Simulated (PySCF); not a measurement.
# CH₅BFN: core binding energies at several levels of theory, part 2 of 2

PySCF 2.14.0. Atoms count from 0. The steps go on from the part before.

**7. X-ray photoelectron lines: HF, X2C**

Job settings and geometry (Å):

```
{"job": {"kind": "xps", "xc": "HF"}, "charge": 0, "multiplicity": 1}
C     -1.097904     0.265424    -0.368834
B      0.231798     0.178814     0.464172
N      1.361876    -0.545969     0.070760
F      0.300818     0.835905     1.638748
H     -1.056574    -0.252893    -1.337832
H     -1.364439     1.319497    -0.549341
H     -1.928679    -0.167262     0.213338
H      2.202941    -0.588543     0.631285
H      1.407897    -1.061119    -0.795853
```

Level: delta-SCF UKS HF, pcX-2 on the ionised atom, pcseg-1 elsewhere, spin-free X2C.

Log:

```text
ground state, core basis on atom 0 (C), 112 functions
  cycle   1  E = -219.51542088  |g| = 4.65e-01
  cycle   2  E = -219.56216586  |g| = 2.30e-01
  cycle   3  E = -219.57098483  |g| = 5.58e-02
  cycle   4  E = -219.57184480  |g| = 7.08e-03
  cycle   5  E = -219.57186694  |g| = 2.61e-03
  cycle   6  E = -219.57186901  |g| = 7.02e-04
  cycle   7  E = -219.57186924  |g| = 1.36e-04
  E(ground) = -219.57186924 Eh
hole in C 1s of atom 0
  cycle   1  E = -208.36835709  |g| = 1.49e+00
  cycle   2  E = -208.74089189  |g| = 7.10e-01
  cycle   3  E = -208.90306691  |g| = 9.48e-02
  cycle   4  E = -208.90660575  |g| = 2.26e-02
  cycle   5  E = -208.90703128  |g| = 1.46e-02
  cycle   6  E = -208.90740215  |g| = 6.99e-03
  cycle   7  E = -208.90752284  |g| = 1.83e-03
  cycle   8  E = -208.90752836  |g| = 8.20e-04
  cycle   9  E = -208.90752911  |g| = 2.68e-04
  E(ion) = -208.90752911 Eh   <S^2> = 0.7814   hole on atom = 1.000   binding energy = 290.191 eV
ground state, core basis on atom 1 (B), 112 functions
  cycle   1  E = -219.57397621  |g| = 3.09e-02
  cycle   2  E = -219.57412287  |g| = 5.92e-03
  cycle   3  E = -219.57412977  |g| = 2.45e-03
  cycle   4  E = -219.57413094  |g| = 4.89e-04
  E(ground) = -219.57413094 Eh
hole in B 1s of atom 1
  cycle   1  E = -211.93517274  |g| = 1.16e+00
  cycle   2  E = -212.21166608  |g| = 4.87e-01
  cycle   3  E = -212.29859116  |g| = 1.40e-01
  cycle   4  E = -212.30629901  |g| = 3.22e-02
  cycle   5  E = -212.30698740  |g| = 1.41e-02
  cycle   6  E = -212.30743301  |g| = 9.67e-03
  cycle   7  E = -212.30782188  |g| = 7.40e-03
  cycle   8  E = -212.30812142  |g| = 5.99e-03
  cycle   9  E = -212.30847344  |g| = 4.51e-03
  cycle  10  E = -212.30864840  |g| = 2.78e-03
  cycle  11  E = -212.30873564  |g| = 1.34e-03
  cycle  12  E = -212.30874293  |g| = 3.48e-04
  E(ion) = -212.30874293 Eh   <S^2> = 0.8656   hole on atom = 1.000   binding energy = 197.701 eV
ground state, core basis on atom 2 (N), 112 functions
  cycle   1  E = -219.58525927  |g| = 2.91e-02
  cycle   2  E = -219.58532061  |g| = 6.13e-03
  cycle   3  E = -219.58532588  |g| = 3.38e-03
  cycle   4  E = -219.58532783  |g| = 3.48e-04
  E(ground) = -219.58532783 Eh
hole in N 1s of atom 2
  cycle   1  E = -204.02365249  |g| = 1.84e+00
  cycle   2  E = -204.46347972  |g| = 9.55e-01
  cycle   3  E = -204.69622108  |g| = 1.00e-01
  cycle   4  E = -204.69965329  |g| = 2.46e-02
  cycle   5  E = -204.70006754  |g| = 1.48e-02
  cycle   6  E = -204.70032265  |g| = 5.79e-03
  cycle   7  E = -204.70037472  |g| = 1.83e-03
  cycle   8  E = -204.70037946  |g| = 6.18e-04
  cycle   9  E = -204.70037991  |g| = 1.57e-04
  E(ion) = -204.70037991 Eh   <S^2> = 0.7735   hole on atom = 1.000   binding energy = 405.040 eV
ground state, core basis on atom 3 (F), 112 functions
  cycle   1  E = -219.62792784  |g| = 4.15e-02
  cycle   2  E = -219.62803942  |g| = 8.35e-03
  cycle   3  E = -219.62804943  |g| = 4.32e-03
  cycle   4  E = -219.62805257  |g| = 3.75e-04
  E(ground) = -219.62805257 Eh
hole in F 1s of atom 3
  cycle   1  E = -193.33577013  |g| = 2.56e+00
  cycle   2  E = -194.00506278  |g| = 1.14e+00
  cycle   3  E = -194.21037411  |g| = 7.94e-02
  cycle   4  E = -194.21188574  |g| = 1.88e-02
  cycle   5  E = -194.21206132  |g| = 9.41e-03
  cycle   6  E = -194.21211677  |g| = 2.89e-03
  cycle   7  E = -194.21212228  |g| = 6.15e-04
  cycle   8  E = -194.21212263  |g| = 2.44e-04
  E(ion) = -194.21212263 Eh   <S^2> = 0.7604   hole on atom = 1.000   binding energy = 691.603 eV
```

It took 8.4 s on 1 thread of Arm Neoverse N1, shared host; peak memory 0.43 GiB.

The holes in one table. −ε is the ground-state orbital energy:

| hole | stands for | environment | ΔSCF (eV) | −ε (eV) | ⟨S²⟩ |
| --- | --- | --- | --- | --- | --- |
| C1s on C0 | C0 | methyl carbon bonded to B | 290.19 | 304.9 | 0.781 |
| B1s on B1 | B1 | boron bonded to C, F, N | 197.70 (doubtful) | 207.9 | 0.866 |
| N1s on N2 | N2 | nitrogen bonded to B, 2 H | 405.04 | 423.5 | 0.773 |
| F1s on F3 | F3 | fluorine bonded to B | 691.60 | 715.4 | 0.760 |

Doubtful: the ion did not converge, its hole moved, or its ⟨S²⟩ is well above 0.75.

**8. Core holes by ΔSCF: SCAN, X2C**

The job, as its differences from that of step 7:

```diff
@@ -1,2 +1,2 @@
-{"job": {"kind": "xps", "xc": "HF"}, "charge": 0, "multiplicity": 1}
+{"job": {"kind": "xps", "basis": "pcX-1"}, "charge": 0, "multiplicity": 1}
 C     -1.097904     0.265424    -0.368834
```

Level: delta-SCF UKS SCAN, pcX-1 on the ionised atom, pcseg-1 elsewhere, spin-free X2C.

Log:

```text
ground state, core basis on atom 0 (C), 91 functions
  cycle   1  E = -220.60445485  |g| = 6.38e-01
  cycle   2  E = -220.53184738  |g| = 9.00e-01
  cycle   3  E = -220.68744552  |g| = 9.36e-02
  cycle   4  E = -220.68894858  |g| = 2.65e-02
  cycle   5  E = -220.68907472  |g| = 8.73e-03
  cycle   6  E = -220.68908998  |g| = 3.85e-03
  cycle   7  E = -220.68909330  |g| = 7.63e-04
  cycle   8  E = -220.68909325  |g| = 1.97e-04
  E(ground) = -220.69020473 Eh
hole in C 1s of atom 0
  cycle   1  E = -209.47740050  |g| = 1.50e+00
  cycle   2  E = -209.06184906  |g| = 1.62e+00
  cycle   3  E = -209.98146528  |g| = 3.29e-01
  cycle   4  E = -210.00869624  |g| = 1.87e-01
  cycle   5  E = -210.02204750  |g| = 2.96e-02
  cycle   6  E = -210.02240138  |g| = 3.86e-03
  cycle   7  E = -210.02241245  |g| = 1.87e-03
  cycle   8  E = -210.02241543  |g| = 7.20e-04
  cycle   9  E = -210.02241619  |g| = 2.77e-04
  E(ion) = -210.02309967 Eh   <S^2> = 0.7658   hole on atom = 1.000   binding energy = 290.267 eV
ground state, core basis on atom 1 (B), 91 functions
  cycle   1  E = -220.68835016  |g| = 3.54e-02
  cycle   2  E = -220.68818600  |g| = 3.83e-02
  cycle   3  E = -220.68855770  |g| = 7.74e-03
  cycle   4  E = -220.68856908  |g| = 4.05e-03
  cycle   5  E = -220.68857235  |g| = 4.65e-04
  E(ground) = -220.69071924 Eh
hole in B 1s of atom 1
  cycle   1  E = -213.05404880  |g| = 1.17e+00
  cycle   2  E = -212.38005875  |g| = 1.56e+00
  cycle   3  E = -213.30867587  |g| = 5.11e-01
  cycle   4  E = -213.40239745  |g| = 2.56e-01
  cycle   5  E = -213.42980805  |g| = 1.06e-01
  cycle   6  E = -213.43381717  |g| = 2.99e-02
  cycle   7  E = -213.43421594  |g| = 1.05e-02
  cycle   8  E = -213.43432900  |g| = 6.45e-03
  cycle   9  E = -213.43438080  |g| = 3.33e-03
  cycle  10  E = -213.43441022  |g| = 1.24e-03
  cycle  11  E = -213.43441537  |g| = 2.74e-04
  E(ion) = -213.43868568 Eh   <S^2> = 0.7977   hole on atom = 1.000   binding energy = 197.338 eV
ground state, core basis on atom 2 (N), 91 functions
  cycle   1  E = -220.68925730  |g| = 3.27e-02
  cycle   2  E = -220.68897402  |g| = 4.58e-02
  cycle   3  E = -220.68941713  |g| = 5.46e-03
  cycle   4  E = -220.68942090  |g| = 3.46e-03
  cycle   5  E = -220.68942250  |g| = 5.23e-04
  cycle   6  E = -220.68942302  |g| = 6.01e-05
  E(ground) = -220.68855702 Eh
hole in N 1s of atom 2
  cycle   1  E = -205.11627054  |g| = 1.85e+00
  cycle   2  E = -204.71457204  |g| = 1.90e+00
  cycle   3  E = -205.74563482  |g| = 3.86e-01
  cycle   4  E = -205.76538640  |g| = 2.87e-01
  cycle   5  E = -205.79113858  |g| = 3.72e-02
  cycle   6  E = -205.79150452  |g| = 1.83e-02
  cycle   7  E = -205.79168021  |g| = 2.29e-03
  cycle   8  E = -205.79168472  |g| = 6.78e-04
  cycle   9  E = -205.79168462  |g| = 1.83e-04
  E(ion) = -205.79051659 Eh   <S^2> = 0.7631   hole on atom = 1.000   binding energy = 405.396 eV
ground state, core basis on atom 3 (F), 91 functions
  cycle   1  E = -220.68586725  |g| = 4.63e-02
  cycle   2  E = -220.68551675  |g| = 5.19e-02
  cycle   3  E = -220.68606102  |g| = 1.21e-02
  cycle   4  E = -220.68609180  |g| = 4.20e-03
  cycle   5  E = -220.68609486  |g| = 5.86e-04
  cycle   6  E = -220.68609432  |g| = 1.74e-04
  E(ground) = -220.68999705 Eh
hole in F 1s of atom 3
  cycle   1  E = -194.36495003  |g| = 2.57e+00
  cycle   2  E = -194.35686370  |g| = 2.05e+00
  cycle   3  E = -195.17933282  |g| = 3.61e-01
  cycle   4  E = -195.17535266  |g| = 3.27e-01
  cycle   5  E = -195.22811946  |g| = 3.56e-02
  cycle   6  E = -195.22866773  |g| = 1.65e-02
  cycle   7  E = -195.22881268  |g| = 2.30e-03
  cycle   8  E = -195.22881580  |g| = 5.51e-04
  cycle   9  E = -195.22881566  |g| = 1.85e-04
  E(ion) = -195.23947879 Eh   <S^2> = 0.7558   hole on atom = 1.000   binding energy = 692.544 eV
```

It took 16 s on 1 thread of Arm Neoverse N1, shared host; peak memory 0.43 GiB.

The holes in one table. −ε is the ground-state orbital energy:

```csv
hole,stands for,environment,ΔSCF (eV),−ε (eV),⟨S²⟩
C1s on C0,C0,methyl carbon bonded to B,290.27,272.7,0.766
B1s on B1,B1,"boron bonded to C, F, N",197.34,180.8,0.798
N1s on N2,N2,"nitrogen bonded to B, 2 H",405.40,385.6,0.763
F1s on F3,F3,fluorine bonded to B,692.54,665.7,0.756
```

**9. Core holes by ΔSCF: SCAN, X2C**

The job, as its differences from that of step 8:

```diff
@@ -1,2 +1,2 @@
-{"job": {"kind": "xps", "basis": "pcX-1"}, "charge": 0, "multiplicity": 1}
+{"job": {"kind": "xps", "basis": "def2-TZVP"}, "charge": 0, "multiplicity": 1}
 C     -1.097904     0.265424    -0.368834
```

With the program's defaults for keys left out, this is: delta-SCF UKS SCAN, def2-TZVP on the ionised atom, pcseg-1 elsewhere, spin-free X2C.

Log:

```text
ground state, core basis on atom 0 (C), 98 functions
  cycle   1  E = -220.61977958  |g| = 6.43e-01
  cycle   2  E = -220.54406218  |g| = 9.09e-01
  cycle   3  E = -220.70489287  |g| = 9.47e-02
  cycle   4  E = -220.70639711  |g| = 2.61e-02
  cycle   5  E = -220.70652208  |g| = 8.47e-03
  cycle   6  E = -220.70653714  |g| = 4.12e-03
  cycle   7  E = -220.70654176  |g| = 7.22e-04
  cycle   8  E = -220.70653991  |g| = 2.10e-04
  E(ground) = -220.70810790 Eh
hole in C 1s of atom 0
  cycle   1  E = -209.49296557  |g| = 1.46e+00
  cycle   2  E = -209.10728356  |g| = 1.48e+00
  cycle   3  E = -209.96902224  |g| = 3.68e-01
  cycle   4  E = -210.01006791  |g| = 1.96e-01
  cycle   5  E = -210.02518046  |g| = 1.98e-02
  cycle   6  E = -210.02536782  |g| = 4.91e-03
  cycle   7  E = -210.02538073  |g| = 3.65e-03
  cycle   8  E = -210.02538640  |g| = 1.86e-03
  cycle   9  E = -210.02538824  |g| = 5.03e-04
  cycle  10  E = -210.02538847  |g| = 2.03e-04
  E(ion) = -210.02624309 Eh   <S^2> = 0.7648   hole on atom = 1.000   binding energy = 290.668 eV
ground state, core basis on atom 1 (B), 98 functions
  cycle   1  E = -220.70817921  |g| = 3.57e-02
  cycle   2  E = -220.70799880  |g| = 4.29e-02
  cycle   3  E = -220.70842436  |g| = 7.49e-03
  cycle   4  E = -220.70843311  |g| = 2.52e-03
  cycle   5  E = -220.70843605  |g| = 2.99e-04
  E(ground) = -220.71071571 Eh
hole in B 1s of atom 1
  cycle   1  E = -213.07302448  |g| = 1.15e+00
  cycle   2  E = -212.45221421  |g| = 1.46e+00
  cycle   3  E = -213.31200915  |g| = 5.25e-01
  cycle   4  E = -213.41962047  |g| = 2.23e-01
  cycle   5  E = -213.44056039  |g| = 9.28e-02
  cycle   6  E = -213.44374386  |g| = 2.97e-02
  cycle   7  E = -213.44414036  |g| = 8.52e-03
  cycle   8  E = -213.44423258  |g| = 5.58e-03
  cycle   9  E = -213.44429282  |g| = 2.88e-03
  cycle  10  E = -213.44431996  |g| = 1.19e-03
  cycle  11  E = -213.44432302  |g| = 2.95e-04
  E(ion) = -213.44939859 Eh   <S^2> = 0.7906   hole on atom = 1.000   binding energy = 197.591 eV
ground state, core basis on atom 2 (N), 98 functions
  cycle   1  E = -220.71920703  |g| = 2.73e-02
  cycle   2  E = -220.71903255  |g| = 4.22e-02
  cycle   3  E = -220.71930556  |g| = 3.72e-03
  cycle   4  E = -220.71930770  |g| = 2.19e-03
  cycle   5  E = -220.71930843  |g| = 3.65e-04
  E(ground) = -220.71905049 Eh
hole in N 1s of atom 2
  cycle   1  E = -205.14250885  |g| = 1.80e+00
  cycle   2  E = -204.77243251  |g| = 1.73e+00
  cycle   3  E = -205.74320423  |g| = 4.26e-01
  cycle   4  E = -205.77788882  |g| = 2.88e-01
  cycle   5  E = -205.80395858  |g| = 3.37e-02
  cycle   6  E = -205.80431407  |g| = 1.55e-02
  cycle   7  E = -205.80444235  |g| = 2.39e-03
  cycle   8  E = -205.80444612  |g| = 6.40e-04
  cycle   9  E = -205.80444643  |g| = 2.05e-04
  E(ion) = -205.80338974 Eh   <S^2> = 0.7626   hole on atom = 1.000   binding energy = 405.876 eV
ground state, core basis on atom 3 (F), 98 functions
  cycle   1  E = -220.74649801  |g| = 5.68e-02
  cycle   2  E = -220.74589842  |g| = 8.43e-02
  cycle   3  E = -220.74682804  |g| = 1.07e-02
  cycle   4  E = -220.74684190  |g| = 3.67e-03
  cycle   5  E = -220.74684388  |g| = 9.24e-04
  cycle   6  E = -220.74684489  |g| = 1.60e-04
  E(ground) = -220.75006567 Eh
hole in F 1s of atom 3
  cycle   1  E = -194.41742635  |g| = 2.46e+00
  cycle   2  E = -194.44171329  |g| = 1.81e+00
  cycle   3  E = -195.20874843  |g| = 3.97e-01
  cycle   4  E = -195.22011152  |g| = 3.17e-01
  cycle   5  E = -195.26921987  |g| = 3.88e-02
  cycle   6  E = -195.26984622  |g| = 1.69e-02
  cycle   7  E = -195.26999855  |g| = 2.16e-03
  cycle   8  E = -195.27000056  |g| = 5.74e-04
  cycle   9  E = -195.27000095  |g| = 1.92e-04
  E(ion) = -195.28049117 Eh   <S^2> = 0.7555   hole on atom = 1.000   binding energy = 693.062 eV
```

Wall time 20 s (1 thread of Arm Neoverse N1, shared host); peak memory 0.43 GiB.

Binding energies by hole, beside the orbital energy of the ground state; the difference holds orbital relaxation and, for a density functional, its self-interaction error:

```csv
hole,stands for,environment,ΔSCF (eV),−ε (eV),⟨S²⟩
C1s on C0,C0,methyl carbon bonded to B,290.67,272.8,0.765
B1s on B1,B1,"boron bonded to C, F, N",197.59,180.8,0.791
N1s on N2,N2,"nitrogen bonded to B, 2 H",405.88,385.7,0.763
F1s on F3,F3,fluorine bonded to B,693.06,666.1,0.756
```

**10. Core holes by ΔSCF: SCAN, non-relativistic**

The job, as its differences from that of step 9:

```diff
@@ -1,2 +1,2 @@
-{"job": {"kind": "xps", "basis": "def2-TZVP"}, "charge": 0, "multiplicity": 1}
+{"job": {"kind": "xps", "x2c": false}, "charge": 0, "multiplicity": 1}
 C     -1.097904     0.265424    -0.368834
```

With the program's defaults for keys left out, this is: delta-SCF UKS SCAN, pcX-2 on the ionised atom, pcseg-1 elsewhere, non-relativistic.

Log:

```text
ground state, core basis on atom 0 (C), 112 functions
  cycle   1  E = -220.48965410  |g| = 6.39e-01
  cycle   2  E = -220.41650862  |g| = 8.97e-01
  cycle   3  E = -220.57336285  |g| = 9.13e-02
  cycle   4  E = -220.57467793  |g| = 3.20e-02
  cycle   5  E = -220.57486519  |g| = 8.35e-03
  cycle   6  E = -220.57487765  |g| = 4.49e-03
  cycle   7  E = -220.57488202  |g| = 7.97e-04
  cycle   8  E = -220.57488145  |g| = 2.19e-04
  E(ground) = -220.57603621 Eh
hole in C 1s of atom 0
  cycle   1  E = -209.36360423  |g| = 1.50e+00
  cycle   2  E = -208.93335819  |g| = 1.65e+00
  cycle   3  E = -209.87194444  |g| = 3.25e-01
  cycle   4  E = -209.89723312  |g| = 1.94e-01
  cycle   5  E = -209.91167851  |g| = 3.14e-02
  cycle   6  E = -209.91201866  |g| = 4.70e-03
  cycle   7  E = -209.91202993  |g| = 3.59e-03
  cycle   8  E = -209.91203478  |g| = 1.84e-03
  cycle   9  E = -209.91203664  |g| = 6.87e-04
  cycle  10  E = -209.91203754  |g| = 2.26e-04
  E(ion) = -209.91279490 Eh   <S^2> = 0.7661   hole on atom = 1.000   binding energy = 290.162 eV
ground state, core basis on atom 1 (B), 112 functions
  cycle   1  E = -220.57482999  |g| = 4.52e-02
  cycle   2  E = -220.57467164  |g| = 4.22e-02
  cycle   3  E = -220.57503300  |g| = 1.38e-02
  cycle   4  E = -220.57507045  |g| = 4.22e-03
  cycle   5  E = -220.57507303  |g| = 3.63e-04
  E(ground) = -220.57760000 Eh
hole in B 1s of atom 1
  cycle   1  E = -212.94040975  |g| = 1.17e+00
  cycle   2  E = -212.23787428  |g| = 1.60e+00
  cycle   3  E = -213.20493348  |g| = 5.02e-01
  cycle   4  E = -213.29200038  |g| = 2.58e-01
  cycle   5  E = -213.31985088  |g| = 1.05e-01
  cycle   6  E = -213.32377446  |g| = 3.08e-02
  cycle   7  E = -213.32418499  |g| = 1.10e-02
  cycle   8  E = -213.32430123  |g| = 6.58e-03
  cycle   9  E = -213.32434951  |g| = 3.47e-03
  cycle  10  E = -213.32438173  |g| = 1.37e-03
  cycle  11  E = -213.32438662  |g| = 3.88e-04
  E(ion) = -213.32862464 Eh   <S^2> = 0.7992   hole on atom = 1.000   binding energy = 197.255 eV
ground state, core basis on atom 2 (N), 112 functions
  cycle   1  E = -220.58852650  |g| = 4.68e-02
  cycle   2  E = -220.58845646  |g| = 2.78e-02
  cycle   3  E = -220.58848604  |g| = 2.45e-02
  cycle   4  E = -220.58857923  |g| = 2.23e-03
  cycle   5  E = -220.58857883  |g| = 4.76e-04
  E(ground) = -220.58783441 Eh
hole in N 1s of atom 2
  cycle   1  E = -205.01676501  |g| = 1.85e+00
  cycle   2  E = -204.60422764  |g| = 1.93e+00
  cycle   3  E = -205.65590517  |g| = 3.76e-01
  cycle   4  E = -205.67196630  |g| = 2.92e-01
  cycle   5  E = -205.69862026  |g| = 3.84e-02
  cycle   6  E = -205.69900541  |g| = 1.84e-02
  cycle   7  E = -205.69918269  |g| = 2.65e-03
  cycle   8  E = -205.69918758  |g| = 7.59e-04
  cycle   9  E = -205.69918755  |g| = 2.31e-04
  E(ion) = -205.69780482 Eh   <S^2> = 0.7635   hole on atom = 1.000   binding energy = 405.178 eV
ground state, core basis on atom 3 (F), 112 functions
  cycle   1  E = -220.61601247  |g| = 6.72e-02
  cycle   2  E = -220.61558158  |g| = 7.25e-02
  cycle   3  E = -220.61618745  |g| = 2.48e-02
  cycle   4  E = -220.61625916  |g| = 4.90e-03
  cycle   5  E = -220.61626454  |g| = 1.07e-03
  cycle   6  E = -220.61626439  |g| = 2.54e-04
  E(ground) = -220.61973778 Eh
hole in F 1s of atom 3
  cycle   1  E = -194.31209772  |g| = 2.57e+00
  cycle   2  E = -194.30690279  |g| = 2.08e+00
  cycle   3  E = -195.14236921  |g| = 3.58e-01
  cycle   4  E = -195.13515113  |g| = 3.30e-01
  cycle   5  E = -195.18862526  |g| = 3.74e-02
  cycle   6  E = -195.18918029  |g| = 2.00e-02
  cycle   7  E = -195.18939177  |g| = 2.69e-03
  cycle   8  E = -195.18939452  |g| = 5.99e-04
  cycle   9  E = -195.18939510  |g| = 2.09e-04
  E(ion) = -195.19989330 Eh   <S^2> = 0.7561   hole on atom = 1.000   binding energy = 691.709 eV
```

Run time: 21 s. Hardware: 1 thread of Arm Neoverse N1, shared host; peak memory 0.43 GiB.

Binding energies by hole, beside the orbital energy of the ground state; the difference holds orbital relaxation and, for a density functional, its self-interaction error:

| hole | stands for | environment | ΔSCF (eV) | −ε (eV) | ⟨S²⟩ |
| --- | --- | --- | --- | --- | --- |
| C1s on C0 | C0 | methyl carbon bonded to B | 290.16 | 272.7 | 0.766 |
| B1s on B1 | B1 | boron bonded to C, F, N | 197.25 | 180.8 | 0.799 |
| N1s on N2 | N2 | nitrogen bonded to B, 2 H | 405.18 | 385.6 | 0.764 |
| F1s on F3 | F3 | fluorine bonded to B | 691.71 | 665.4 | 0.756 |

**11. Results**

This closing draws on all 2 parts.

```
                                          quantity                 value
              rotational constants (main isotopes)  9.39, 8.01, 4.44 GHz
                  C1s binding energies, SCAN/pcX-2          C0 290.27 eV
                  B1s binding energies, SCAN/pcX-2          B1 197.30 eV
                  N1s binding energies, SCAN/pcX-2          N2 405.39 eV
                  F1s binding energies, SCAN/pcX-2          F3 692.35 eV
                 C1s binding energies, B3LYP/pcX-2          C0 290.37 eV
                 B1s binding energies, B3LYP/pcX-2          B1 197.66 eV
                 N1s binding energies, B3LYP/pcX-2          N2 405.35 eV
                 F1s binding energies, B3LYP/pcX-2          F3 692.06 eV
                  C1s binding energies, PBE0/pcX-2          C0 289.81 eV
                  B1s binding energies, PBE0/pcX-2          B1 196.96 eV
                  N1s binding energies, PBE0/pcX-2          N2 404.85 eV
                  F1s binding energies, PBE0/pcX-2          F3 691.44 eV
                   C1s binding energies, PBE/pcX-2          C0 289.41 eV
                   B1s binding energies, PBE/pcX-2          B1 196.38 eV
                   N1s binding energies, PBE/pcX-2          N2 404.50 eV
                   F1s binding energies, PBE/pcX-2          F3 691.17 eV
                    C1s binding energies, HF/pcX-2          C0 290.19 eV
                    N1s binding energies, HF/pcX-2          N2 405.04 eV
                    F1s binding energies, HF/pcX-2          F3 691.60 eV
                  C1s binding energies, SCAN/pcX-1          C0 290.27 eV
                  B1s binding energies, SCAN/pcX-1          B1 197.34 eV
                  N1s binding energies, SCAN/pcX-1          N2 405.40 eV
                  F1s binding energies, SCAN/pcX-1          F3 692.54 eV
              C1s binding energies, SCAN/def2-TZVP          C0 290.67 eV
              B1s binding energies, SCAN/def2-TZVP          B1 197.59 eV
              N1s binding energies, SCAN/def2-TZVP          N2 405.88 eV
              F1s binding energies, SCAN/def2-TZVP          F3 693.06 eV
C1s binding energies, SCAN/pcX-2, non-relativistic          C0 290.16 eV
B1s binding energies, SCAN/pcX-2, non-relativistic          B1 197.25 eV
N1s binding energies, SCAN/pcX-2, non-relativistic          N2 405.18 eV
F1s binding energies, SCAN/pcX-2, non-relativistic          F3 691.71 eV
```

Single values in the summary come from the first sound run of each kind (SCAN/pcX-2), which need not be the best level. The start of the PBE0/def2-SVP relaxation was shaken at random by about 0.01 Å, so part of the energy gained, and of the first lengths quoted, undoes that. Relaxing lowered the energy by 0.120 eV in 14 steps; the close pair that moved most is N2–H8, from 0.976 to 1.009 Å. No frequency check was run at this level, so the end point may be a saddle.
